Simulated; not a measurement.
Run this with the Python package of the program (0.2.0) and show what comes out.

Script `dimer_ch4bn.py`:
```python
"""Binding of a CH4BN dimer at a trial geometry."""

import dft as az

BASIS_SET = "def2-SVP"
XC = "r2scan"
DISPERSION = "d3bj"

FIRST = [
    ("B", (-0.9732, 0.2404, -0.6315)),
    ("N", (-0.1429, -0.7277, 0.0515)),
    ("C", (0.9177, -0.3879, 0.6313)),
    ("H", (-1.9401, -0.0603, -1.1783)),
    ("H", (-0.7289, 1.4244, -0.6805)),
    ("H", (1.5509, -1.1346, 1.1296)),
    ("H", (1.3168, 0.6457, 0.6777)),
]
SECOND = [
    ("B", (-1.6099, -4.5019, -2.4431)),
    ("N", (-1.4692, -3.1428, -2.9188)),
    ("C", (-1.7208, -2.1604, -2.1785)),
    ("H", (-1.3958, -5.4108, -3.1157)),
    ("H", (-1.9527, -4.7919, -1.3196)),
    ("H", (-1.63, -1.1329, -2.5565)),
    ("H", (-2.0661, -2.2256, -1.1267)),
]

def energy(atoms, ghosts=()):
    molecule = az.Crystal.molecule()
    for symbol, xyz in atoms:
        molecule = molecule.atom(symbol, xyz)
    calc = (
        molecule.calculation()
        .basis(gaussian=BASIS_SET)
        .functional(XC, dispersion=DISPERSION)
    )
    deck = calc.input()
    if ghosts:
        deck = deck.set(az.key.basis.gaussian.ghost_atoms, [{"symbol": s, "position_ang": list(xyz)} for s, xyz in ghosts])
    return az.Session.from_dict(deck).plan().execute().report["free_energy_ev"]


def main() -> None:
    # monomers in their own basis and in the basis of the dimer
    both = energy(FIRST + SECOND)
    alone = energy(FIRST) + energy(SECOND)
    ghosted = energy(FIRST, SECOND) + energy(SECOND, FIRST)
    print(f"dimer {both:.6f} eV")
    print(f"interaction, uncorrected   {23.060548 * (both - alone):8.3f} kcal/mol")
    print(f"interaction, counterpoise  {23.060548 * (both - ghosted):8.3f} kcal/mol")
    print(f"basis-set superposition    {23.060548 * (alone - ghosted):8.3f} kcal/mol")


if __name__ == "__main__":
    main()
```

`python dimer_ch4bn.py` gives:
```text
DeckWarning: the engine holds no damping parameters fitted to this dispersion correction and functional, so the run takes those fitted to r2scan beside the three-body term, which d3bj leaves out (hamiltonian.dispersion, under Limitations)
dimer -6524.886569 eV
interaction, uncorrected      2.765 kcal/mol
interaction, counterpoise     3.263 kcal/mol
basis-set superposition       0.498 kcal/mol
```
(Warnings from the package without file and line.)

Uncorrected it is 2.765 kcal/mol, with the counterpoise correction 3.263 kcal/mol; the difference, 0.50 kcal/mol, is the superposition error. In this basis both values are repulsive.

Caveats:
- Total energies depend on the basis set; only differences at equal settings carry meaning.
- The dimer is a generated trial pose of unrelaxed monomers, not a minimum, so the figure is no binding energy, and the basis set is small.
- A dispersion term here runs with damping parameters fitted for another variant or functional.
- Wall time of the script: 19 s on 1 thread of Intel(R) Xeon(R) Platinum 8259CL CPU @ 2.50GHz (Skylake/Cascade Lake) (shared host), peak memory 0.24 GiB.

(Lines on the test bed's own set-up are left out of the output.)
